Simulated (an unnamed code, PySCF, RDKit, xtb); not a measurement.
# CH3AlFSi+: from the formula to a structure

Only the formula CH3AlFSi+ is given (charge +1). Aim: find the structure of lowest free energy at 298.15 K, then its properties.

The funnel: GFN2-xTB relaxations, single points with a density functional, relaxations at r2SCAN-D4/def2-SVP, harmonic vibrations, and a last energy at a higher level. All values are calculated.

8 further runs of the same task are left out: 1 for a known fault of the program, 7 set aside as unsound or not needed.

## (1) Drawing up candidates

A program enumerates the bonding patterns with one Lewis structure each (two rings at most, one unusual centre or charged pair), with their diastereomers. O–O, O–halogen and N–halogen bonds and N–N–N chains are not drawn. That gives 68 candidates.

c001 F[C@H]([Al])[SiH2+] (triplet); c008 F[C@H]([AlH+])[SiH]; c021 [CH2+][Si@H](F)[Al] (triplet); c065 F/[Si+]=[CH]/[AlH2]; c084 [F][Al+][CH]=[SiH2]; c085 F/[SiH]=[CH]/[AlH+]; c086 FC[SiH+][Al] (triplet); c125 [F][AlH][C+]=[SiH2]; c140 [CH2+][Al]([F])[SiH] (triplet); c155 C[Si+](F)[Al]; c162 F[CH2][Al+][SiH]; c193 C=[Si](F)[AlH+]; c197 [CH+]=[Si](F)[AlH2]; c208 F/C=[SiH]/[AlH+]; c210 F/[SiH]=[C+]\[AlH2]; c216 F/[C+]=[SiH]/[AlH2]; c244 F[Si+]1[CH2][AlH]1; c263 [CH2+][Si@H](F)[Al]; c278 [F][Al]1[CH+][SiH2]1; c284 F[C@@H]1[AlH][SiH+]1; c288 F/[Si+]=[CH]\[AlH2]; c315 F[CH+][AlH][SiH]; c320 F[Si][CH2][AlH+]; c340 [CH3][Al+][Si]F (triplet); c341 F[C@H]([Al])[SiH2+]; c345 F[SiH+][CH2][Al]; c385 F[Si][CH2][AlH+] (triplet); c389 [CH2+][AlH][Si]F (triplet); c396 [F][Al+][CH2][SiH] (triplet); c433 [CH+]=[SiH][AlH][F]; c454 F[C]([AlH+])=[SiH2]; c472 C=[SiH][Al+][F]; c487 F[Si@@H]1[CH2][Al+]1; c501 [F][AlH][CH]=[SiH+]; c525 F[CH+][AlH][SiH] (triplet); c530 F/[C+]=[SiH]\[AlH2]; c535 F/C=[Si+]/[AlH2]; c542 F[CH+][SiH2][Al] (triplet); c551 F/C=[Si+]\[AlH2]; c563 F/C=[SiH]\[AlH+]; and 28 more.

Candidates are built by distance geometry, with a force field where one applies, in up to four conformers (letters a to d). 10 starts with atoms placed at random are added, to find patterns that the rules miss.

## (2) Cheap relaxation of all starts

All 101 starts are relaxed the same way. One of them, c197a (enumerated, embedded by distance geometry and UFF), in full:

start.xyz reads:

```xyz
7
c197a
C     -1.580822    -0.997302     1.882595
Al     0.417394     0.967298    -0.187156
F     -3.071654     0.257863    -0.204192
Si    -1.584154    -0.022285     0.569798
H     -1.508091    -1.586470     2.795316
H      0.352170     1.850285    -1.502661
H      1.784872     0.673638     0.562020
```

Launch:

```
xtb start.xyz --gfn 2 --opt --chrg 1
```

The log of the run, cut to the lines that bear on the results:

```text
* xtb version 6.7.1
[...]
          :  # basis functions                  31          :
[...]
          :  # electrons                        20          :
[...]
          :  Hamiltonian                  GFN2-xTB          :
[...]
          :  net charge                          1          :
          :  unpaired electrons                  0          :
[...]
   *** convergence criteria satisfied after 21 iterations ***
[...]
   *** GEOMETRY OPTIMIZATION CONVERGED AFTER 34 ITERATIONS ***
[...]
   *** convergence criteria satisfied after 3 iterations ***
[...]
         ::                     SUMMARY                     ::
         :::::::::::::::::::::::::::::::::::::::::::::::::::::
         :: total energy             -10.688231393741 Eh    ::
         :: gradient norm              0.000530013569 Eh/a0 ::
         :: HOMO-LUMO gap              0.945240357672 eV    ::
         ::.................................................::
         :: SCC energy               -10.773535665143 Eh    ::
         :: -> isotropic ES            0.140178169028 Eh    ::
         :: -> anisotropic ES         -0.018112642343 Eh    ::
         :: -> anisotropic XC         -0.036323809046 Eh    ::
         :: -> dispersion             -0.002917144348 Eh    ::
         :: repulsion energy           0.085304271401 Eh    ::
         :: add. restraining           0.000000000000 Eh    ::
         :: total charge               1.000000000000 e     ::
         :::::::::::::::::::::::::::::::::::::::::::::::::::::
[...]
        10        2.0000           -0.5581620             -15.1884 (HOMO)
        11                         -0.5234250             -14.2431 (LUMO)
[...]
          | TOTAL ENERGY              -10.688231393741 Eh   |
          | GRADIENT NORM               0.000530013569 Eh/α |
          | HOMO-LUMO GAP               0.945240357672 eV   |
           -------------------------------------------------
[...]
```

## (3) What the search left

101 of the 101 relaxations converged; 36 ended on a minimum already found. 65 distinct structures remain, the lowest 22 here:

| label | start | SMILES after | spin | energy (kcal/mol) | note |
| --- | --- | --- | --- | --- | --- |
| c155a | drawn | C[Si][Al+][F] | singlet | 0.0 | bonds changed |
| c109 | random | [F][AlH][CH2][Si] ‡ | singlet | 6.8 |  |
| c191 | random | [CH3][Al]([F])[Si] ‡ | singlet | 12.2 |  |
| c959a | drawn | C=[Si+][AlH][F] | singlet | 12.8 |  |
| c125a | drawn | [F][AlH][CH]=[SiH+] | singlet | 20.4 | bonds changed |
| c656a | drawn | [F][Al]1[CH2][SiH+]1 | singlet | 20.6 |  |
| c739a | drawn | [CH3][Al+][Si]F | singlet | 21.7 |  |
| c433a | drawn | [F][AlH][CH]=[SiH+] | singlet | 23.0 | bonds changed |
| c278a | drawn | [F][Al+][CH]=[SiH2] | singlet | 24.4 | bonds changed |
| c472a | drawn | C=[SiH][Al+][F] | singlet | 29.4 |  |
| c748b | drawn | C[Si][Al+][F] | triplet | 30.4 |  |
| c748a | drawn | C[Si][Al+][F] | triplet | 33.6 |  |
| c611a | drawn | [F][Al+][CH2][SiH] | singlet | 37.3 |  |
| c193a | drawn | F[Si+]1[CH2][AlH]1 | singlet | 40.1 | bonds changed |
| c320a | drawn | F[Si+]1[CH2][AlH]1 | singlet | 40.2 | bonds changed |
| c809a | drawn | F/[SiH]=[CH]\[AlH+] | singlet | 41.6 |  |
| c823a | drawn | [F][SiH][CH][AlH] ‡ | singlet | 41.8 | bonds changed |
| c734 | random | C[Si+](F)[Al] | singlet | 45.3 |  |
| c085a | drawn | F/[SiH]=[CH]/[AlH+] | singlet | 45.4 |  |
| c048 | random | [H][H][Al]1([F])[CH][Si]1 ‡ | singlet | 47.5 |  |
| c263a | drawn | [CH2][SiH].[F][Al] ‡ | singlet | 47.8 | fell apart |
| c340a | drawn | [CH3][Al+][Si]F | triplet | 48.3 |  |

‡ marks the bonded skeleton alone, with all bonds drawn single: no Lewis structure was assigned that passes a check against the bond lengths.

GFN2-xTB has no spin polarisation, so it can't rank spin states and is rough for open shells.

## (4) Single points on the low minima

A choice of the minima (the low ones first, few conformers of a pattern, up to a cap) and the lowest that fell apart get a single point at r2SCAN-D4/def2-SVP on the tight-binding geometry, and one at HF/STO-3G for comparison. The lowest singlets are also tried as triplets at the same geometry (label ending in t). The first, c155a:

input.yaml reads:

```yaml
crystal:
  periodic: [false, false, false]
  atoms:
    - {symbol: C, position_ang: [-1.458073, 0.226367, 1.559351]}
    - {symbol: Al, position_ang: [0.577079, 0.171579, -1.186669]}
    - {symbol: F, position_ang: [0.812313, -0.174022, -2.765262]}
    - {symbol: Si, position_ang: [0.342463, 0.755003, 1.196317]}
    - {symbol: H, position_ang: [-1.602273, -0.844909, 1.406089]}
    - {symbol: H, position_ang: [-2.171610, 0.751039, 0.921229]}
    - {symbol: H, position_ang: [-1.729912, 0.443483, 2.594457]}
basis:
  gaussian: {orbitals: def2-SVP}
hamiltonian: {xc: r2scan, dispersion: d4}
total_charge: 1
output: {orbitals: {seedname: orbitals}}
scf: {lower_state_search: "off"}
```

Launch:

```
dft run input.yaml --threads 1 --pin off --max-ram 2610MiB --events-out events.jsonl --progress --plain --runs-dir runs
```

The log of the run, cut to the lines that bear on the results:

```text
Warning: RAYON_NUM_THREADS=1 ignored (pool sized by the plan → 1); use --threads N
Functional definition: r2SCAN
  name "r2SCAN"
[...]
869 factors; their error is unknown
[...]
mean field -18259.00900549 eV, -671.0062045509 hartree, gradient 7.8e-6 eV, S^2 0.000000; 0 other end points of the search recorded, 0 dependent functions left out
reference -18259.00901700 eV, -671.0062049740 hartree; 22, 22 occupied and 57, 57 virtual orbitals, 869 factors
Total energy: -18259.03835981 eV, -671.0072833023 hartree
Checks for a lower state left out: stability, starts, cluster_reference, orbital_swaps, neighbouring_geometries, increment
```

Wall time 1.1 s (1 thread of Intel Xeon 6975P-C (Granite Rapids), shared host).

Relative energies in kcal/mol, each column from its lowest structure that stays in one piece:

| label | SMILES | spin | GFN2-xTB | HF/STO-3G | r2SCAN-D4/def2-SVP |
| --- | --- | --- | --- | --- | --- |
| c109 | [F][AlH][CH2][Si] ‡ | singlet | 6.8 | 9.5 | 0.0 |
| c155a | C[Si][Al+][F] | singlet | 0.0 | 0.0 | 2.2 |
| c278a | [F][Al+][CH]=[SiH2] | singlet | 24.4 | 43.7 | 2.3 |
| c472a | C=[SiH][Al+][F] | singlet | 29.4 | 49.7 | 9.3 |
| c739a | [CH3][Al+][Si]F | singlet | 21.7 | 4.4 | 9.6 |
| c656a | [F][Al]1[CH2][SiH+]1 | singlet | 20.6 | 45.8 | 15.6 |
| c748a | C[Si][Al+][F] | triplet | 33.6 | 34.1 | 17.5 |
| c611a | [F][Al+][CH2][SiH] | singlet | 37.3 | 34.2 | 19.7 |
| c191 | [CH3][Al]([F])[Si] ‡ | singlet | 12.2 | 37.0 | 20.5 |
| c340a | [CH3][Al+][Si]F | triplet | 48.3 | 35.9 | 22.8 |
| c913b | [F][Al+][CH2][SiH] | triplet | 59.0 | 51.4 | 23.6 |
| c748b | C[Si][Al+][F] | triplet | 30.4 | 51.6 | 25.5 |
| c263a | [CH2][SiH].[F][Al] ‡ | singlet | 47.8 | 88.7 | 29.9 |
| c959a | C=[Si+][AlH][F] | singlet | 12.8 | 59.1 | 30.8 |
| c396b | [F][Al+][CH2][SiH] | triplet | 57.7 | 58.4 | 33.3 |
| c125a | [F][AlH][CH]=[SiH+] | singlet | 20.4 | 83.0 | 33.7 |
| c433a | [F][AlH][CH]=[SiH+] | singlet | 23.0 | 87.2 | 39.3 |
| c109t | [F][AlH][CH2][Si] ‡ | triplet | – | – | 43.4 |
| c278at | [F][Al+][CH]=[SiH2] | triplet | – | – | 60.8 |

‡ marks the bonded skeleton alone, with all bonds drawn single: no Lewis structure was assigned that passes a check against the bond lengths.

## (5) Patterns that tight binding lost

Some ordinary bonding patterns rearranged or fell apart under GFN2-xTB. Their starts are relaxed at r2SCAN-D4/def2-SVP instead (label ending in r). The first, c193ar:

input.yaml reads:

```yaml
basis:
  gaussian:
    orbitals: def2-SVP
crystal:
  periodic: [false, false, false]
  atoms:
    - {symbol: C, position_ang: [-0.799725, -0.634851, 1.779645]}
    - {symbol: Al, position_ang: [-1.473908, 1.096106, -1.158433]}
    - {symbol: F, position_ang: [1.518479, 0.797829, 0.750376]}
    - {symbol: Si, position_ang: [-0.147068, 0.357225, 0.635892]}
    - {symbol: H, position_ang: [-1.833175, -0.998573, 1.706038]}
    - {symbol: H, position_ang: [-0.176239, -1.003465, 2.639892]}
    - {symbol: H, position_ang: [-2.362566, 1.589228, -2.390975]}
total_charge: 1
hamiltonian:
  xc: r2scan
  dispersion: d4
scf:
  lower_state_search: off
relax:
  f_tol: 0.01
output: {orbitals: {seedname: orbitals}}
```

Launch:

```
dft run input.yaml --threads 1 --pin off --max-ram 2610MiB --events-out events.jsonl --progress --plain --runs-dir runs
```

The log of the run, cut to the lines that bear on the results:

```text
Warning: RAYON_NUM_THREADS=1 ignored (pool sized by the plan → 1); use --threads N
[...]
[... 2 set-up lines as earlier in the session ...]
[...]
869 factors; their error is unknown
[...]
mean field -18257.59068102 eV, -670.9540820881 hartree, gradient 6.4e-6 eV, S^2 0.000000; 0 other end points of the search recorded, 0 dependent functions left out
[...]
reference -18257.59069177 eV, -670.9540824831 hartree; 22, 22 occupied and 57, 57 virtual orbitals, 869 factors
[...]
Atom 3 at    -0.064332     0.347983     0.654842 Å, force     0.004001     0.000884     0.001262 eV/Å
Atom 4 at    -1.841545    -0.961935     1.697035 Å, force    -0.000069     0.000009     0.000048 eV/Å
Atom 5 at    -0.277566    -1.089844     2.695101 Å, force    -0.001163     0.000104    -0.001152 eV/Å
Atom 6 at    -2.337538     1.565204    -2.324494 Å, force     0.000398    -0.000437     0.000953 eV/Å
Dipole moment:    -0.953459     0.204215    -0.794281 e Å
Checks for a lower state left out: stability, starts, cluster_reference, orbital_swaps, neighbouring_geometries, increment
```

Wall time 17 s (1 thread of Intel Xeon 6975P-C (Granite Rapids), shared host).

Energies at r2SCAN-D4/def2-SVP after that relaxation, from the lowest structure of the screen (which was not relaxed at this level):

| label | SMILES | spin | energy (kcal/mol) |
| --- | --- | --- | --- |
| c193ar | C=[Si](F)[AlH+] | singlet | 25.8 |
| c208ar | F/C=[SiH]/[AlH+] | singlet | 63.5 |
| c454ar | [F][C]1[AlH]2[H][SiH]12 ‡ | singlet | 62.2 |

‡ marks the bonded skeleton alone, with all bonds drawn single: no Lewis structure was assigned that passes a check against the bond lengths.

## (6) Refinement at r2SCAN-D4/def2-SVP

6 candidates are relaxed at r2SCAN-D4/def2-SVP (chosen among the lowest in one piece). The first, c109:

input.yaml reads:

```yaml
crystal:
  periodic: [false, false, false]
  atoms:
    - {symbol: C, position_ang: [0.464300, -0.173238, -0.975183]}
    - {symbol: Al, position_ang: [0.079176, 0.398281, 1.002351]}
    - {symbol: F, position_ang: [-1.402659, 1.073558, 1.158997]}
    - {symbol: Si, position_ang: [-1.257639, -0.217933, -1.622311]}
    - {symbol: H, position_ang: [1.076178, 0.209888, 2.110424]}
    - {symbol: H, position_ang: [1.089152, 0.593490, -1.454891]}
    - {symbol: H, position_ang: [1.013902, -1.120736, -1.032857]}
basis:
  gaussian: {orbitals: def2-SVP}
scf: {lower_state_search: off}
total_charge: 1
relax: {f_tol: 0.003}
hamiltonian: {xc: r2scan, dispersion: d4}
```

Launch:

```
dft run input.yaml --threads 1 --pin off --max-ram 2610MiB --events-out events.jsonl --progress --plain --runs-dir runs
```

The log of the run, cut to the lines that bear on the results:

```text
Warning: RAYON_NUM_THREADS=1 ignored (pool sized by the plan → 1); use --threads N
[...]
[... 2 set-up lines as earlier in the session ...]
[...]
869 factors; their error is unknown
[...]
mean field -18259.10597073 eV, -671.0097679579 hartree, gradient 5.6e-6 eV, S^2 0.000000; 0 other end points of the search recorded, 0 dependent functions left out
[...]
reference -18259.10598263 eV, -671.0097683950 hartree; 22, 22 occupied and 57, 57 virtual orbitals, 869 factors
[...]
Atom 3 at    -1.370994     0.025167    -1.171285 Å, force    -0.000318     0.000021    -0.000035 eV/Å
Atom 4 at     0.929557     0.423113     2.433984 Å, force     0.000045    -0.000128    -0.000124 eV/Å
Atom 5 at     0.980889     0.604939    -1.416776 Å, force    -0.000138    -0.000373     0.000183 eV/Å
Atom 6 at     0.927769    -1.158580    -1.296989 Å, force     0.000052     0.000330     0.000305 eV/Å
Dipole moment:     0.396772    -0.121195    -0.061032 e Å
Checks for a lower state left out: stability, starts, cluster_reference, orbital_swaps, neighbouring_geometries, increment
```

Wall time 26 s (1 thread of Intel Xeon 6975P-C (Granite Rapids), shared host).

Energy change by step (eV): 0.0000, -0.1565, -0.2036, -0.2428, -0.3453, -0.4710, -0.4762, -0.3394, -0.5781, -0.5836, -0.5854, -0.5832, -0.5856, -0.5859, -0.5859, -0.5859, -0.5859.

After the run. Bond lengths: C1–Al2 1.942 Å, Al2–F3 1.829 Å, C1–Si4 1.874 Å, F3–Si4 1.914 Å, Al2–H5 1.556 Å, C1–H6 1.119 Å, C1–H7 1.104 Å. Some angles: C1–Al2–F3 83.5°, Al2–C1–Si4 94.4°, Al2–F3–Si4 96.9°, C1–Si4–F3 83.2°, C1–Al2–H5 157.0°, F3–Al2–H5 119.4°, Al2–C1–H6 105.1°, Al2–C1–H7 125.5°, Si4–C1–H6 106.1°, Si4–C1–H7 118.5°.

## (7) The relaxed candidates

| label | spin | r2SCAN-D4/def2-SVP (kcal/mol) | r2SCAN-D4/def2-SVP, relaxed (kcal/mol) | time | note |
| --- | --- | --- | --- | --- | --- |
| c109 | singlet | 0.0 | 0.0 | 26 s | rearranged to [CH2]1[AlH][F][Si]1 ‡ |
| c278a | singlet | 2.3 | 9.6 | 24 s |  |
| c155a | singlet | 2.2 | 11.8 | 17 s |  |
| c656a | singlet | 15.6 | 17.6 | 28 s |  |
| c739a | singlet | 9.6 | 17.8 | 21 s |  |
| c472a | singlet | 9.3 | 20.4 | 15 s |  |

‡ marks the bonded skeleton alone, with all bonds drawn single: no Lewis structure was assigned that passes a check against the bond lengths.

c109: Bond lengths: C1–Al2 1.942 Å, Al2–F3 1.829 Å, C1–Si4 1.874 Å, F3–Si4 1.914 Å, Al2–H5 1.556 Å, C1–H6 1.119 Å, C1–H7 1.104 Å. Some angles: C1–Al2–F3 83.5°, Al2–C1–Si4 94.4°, Al2–F3–Si4 96.9°, C1–Si4–F3 83.2°, C1–Al2–H5 157.0°, F3–Al2–H5 119.4°, Al2–C1–H6 105.1°, Al2–C1–H7 125.5°, Si4–C1–H6 106.1°, Si4–C1–H7 118.5°.

c278a: Bond lengths: C1–Al2 1.831 Å, Al2–F3 1.627 Å, C1–Si4 1.735 Å, C1–H5 1.102 Å, Si4–H6 1.478 Å, Si4–H7 1.480 Å. Angles: C1–Al2–F3 177.7°, Al2–C1–Si4 127.1°, Al2–C1–H5 115.3°, Si4–C1–H5 117.5°, C1–Si4–H6 121.3°, C1–Si4–H7 120.5°, H6–Si4–H7 118.2°.

c155a: Bond lengths: Al2–F3 1.641 Å, C1–Si4 1.863 Å, Al2–Si4 2.658 Å, C1–H5 1.108 Å, C1–H6 1.107 Å, C1–H7 1.104 Å. Angles: F3–Al2–Si4 154.9°, C1–Si4–Al2 101.2°, Si4–C1–H5 112.8°, Si4–C1–H6 113.4°, Si4–C1–H7 108.5°, H5–C1–H6 106.0°, H5–C1–H7 107.9°, H6–C1–H7 108.0°.

c656a: Bond lengths: C1–Al2 2.064 Å, Al2–F3 1.631 Å, C1–Si4 1.815 Å, Al2–Si4 2.306 Å, C1–H5 1.102 Å, C1–H6 1.124 Å, Si4–H7 1.490 Å. Some angles: C1–Al2–F3 139.0°, C1–Al2–Si4 48.7°, F3–Al2–Si4 169.2°, Al2–C1–Si4 72.6°, C1–Si4–Al2 58.7°, Al2–C1–H5 141.9°, Al2–C1–H6 77.8°, Si4–C1–H5 129.5°, Si4–C1–H6 117.0°, C1–Si4–H7 116.5°.

## (8) Harmonic analysis of the finalists

The lowest few in one piece go on as finalists (c656a, c739a, c472a drop out). Harmonic vibrations at r2SCAN-D4/def2-SVP test each finalist and give the zero-point energy and the thermal terms. The first, c109:

input.yaml reads:

```yaml
crystal:
  periodic: [false, false, false]
  atoms:
    - {symbol: C, position_ang: [0.463526, -0.240238, -0.897367]}
    - {symbol: Al, position_ang: [0.411044, 0.273726, 0.974921]}
    - {symbol: F, position_ang: [-1.279382, 0.835183, 0.560042]}
    - {symbol: Si, position_ang: [-1.370994, 0.025167, -1.171285]}
    - {symbol: H, position_ang: [0.929557, 0.423113, 2.433984]}
    - {symbol: H, position_ang: [0.980889, 0.604939, -1.416776]}
    - {symbol: H, position_ang: [0.927769, -1.158580, -1.296989]}
basis:
  gaussian:
    orbitals: def2-SVP
total_charge: 1
hamiltonian:
  xc: {name: r2SCAN}
  dispersion: d4
scf:
  lower_state_search: "off"
phonons: {}
```

Launch:

```
dft run input.yaml --threads 1 --pin off --max-ram 2610MiB --events-out events.jsonl --progress --plain --runs-dir runs
```

The log of the run, cut to the lines that bear on the results:

```text
Warning: RAYON_NUM_THREADS=1 ignored (pool sized by the plan → 1); use --threads N
[... 2 set-up lines as earlier in the session ...]
[...]
869 factors; their error is unknown
[...]
mean field -18259.69261232 eV, -671.0313266384 hartree, gradient 2.2e-6 eV, S^2 0.000000; 0 other end points of the search recorded, 0 dependent functions left out
[...]
reference -18259.69262389 eV, -671.0313270639 hartree; 22, 22 occupied and 57, 57 virtual orbitals, 869 factors
[...]
Atom 5 at     0.980889     0.604939    -1.416776 Å, force    -0.000130    -0.000384     0.000165 eV/Å
Atom 6 at     0.927769    -1.158580    -1.296989 Å, force     0.000114     0.000332     0.000293 eV/Å
Dipole moment:     0.396775    -0.121192    -0.061028 e Å
Vibrations: 98.96 318.23 334.27 390.84 471.43 519.45 597.03 639.76 683.19 728.54 915.49 1288.55 2075.11 2955.83 3121.92 cm⁻¹, zero-point energy 0.938474 eV
Checks for a lower state left out: stability, starts, cluster_reference, orbital_swaps, neighbouring_geometries, increment
```

Wall time 58 s (1 thread of Intel Xeon 6975P-C (Granite Rapids), shared host).

## (9) Zero-point energy and free-energy terms

At 298.15 K and 1 atm, ideal gas, rigid rotor and harmonic oscillator:

| label | SMILES | spin | point group | lowest mode (cm⁻¹) | zero-point (kcal/mol) | G − E (kcal/mol) |
| --- | --- | --- | --- | --- | --- | --- |
| c109 | [CH2]1[AlH][F][Si]1 ‡ | singlet | C1 | 99 | 21.6 | 3.1 |
| c278a | [F][Al+][CH]=[SiH2] | singlet | Cs | 85 | 21.5 | 2.8 |
| c155a | C[Si][Al+][F] | singlet | Cs | 53 | 23.7 | 3.3 |

Chiral structures get −RT ln 2 for their mirror image.

‡ marks the bonded skeleton alone, with all bonds drawn single: no Lewis structure was assigned that passes a check against the bond lengths.

## (10) Last filter: a higher level

Each finalist gets a single point at CCSD(T)/def2-TZVP.

c109, CCSD(T)/def2-TZVP:

Edit input.yaml of step 8 so:

```diff
@@ -11,10 +11,4 @@
 basis:
-  gaussian:
-    orbitals: def2-SVP
+  gaussian: {orbitals: def2-TZVP}
 total_charge: 1
-hamiltonian:
-  xc: {name: r2SCAN}
-  dispersion: d4
-scf:
-  lower_state_search: "off"
-phonons: {}
+correlation: {method: ccsd_t, frozen_orbitals: {F: 1, Al: 5, Si: 5, H: 0, C: 1}}
```

Launch:

```
dft run input.yaml --threads 1 --pin off --max-ram 2610MiB --events-out events.jsonl --progress --plain --runs-dir runs
```

The log of the run, cut to the lines that bear on the results:

```text
Warning: RAYON_NUM_THREADS=1 ignored (pool sized by the plan → 1); use --threads N
Functional definition: HF
  name "HF"
[...]
999 factors; integrals over basis functions are off by at most 9.6e-4 eV
[...]
mean field -18225.14153400 eV, -669.7615979301 hartree, gradient 4.0e-6 eV, S^2 0.000000; 0 other end points of the search recorded, 0 dependent functions left out; unrestricted orbitals would lower it
12 core orbitals not correlated: weight in the atoms' cores, before any rotation towards them, 1.000 or more for the frozen orbitals, at most 0.000 for the correlated occupied ones
reference -18225.14153400 eV, -669.7615979301 hartree; 10, 10 occupied and 132, 132 virtual orbitals, 999 factors
second order -15.37309056 eV of doubles, -0.00000000 eV of singles
cycle   1  -15.70623084 eV  change   -3.3e-1 eV  update   1.0e-1
[...]
cycle  10  -16.25154629 eV  change    1.6e-5 eV  update   1.9e-5
perturbative correction -0.60119686 eV, -0.0220935771 hartree
Total energy: -18241.99427716 eV, -670.3809248178 hartree
```

Run time: 14 s. Hardware: 1 thread of Intel Xeon 6975P-C (Granite Rapids), shared host; peak memory 1.1 GiB.

(Part 1 of 2 ends here.)
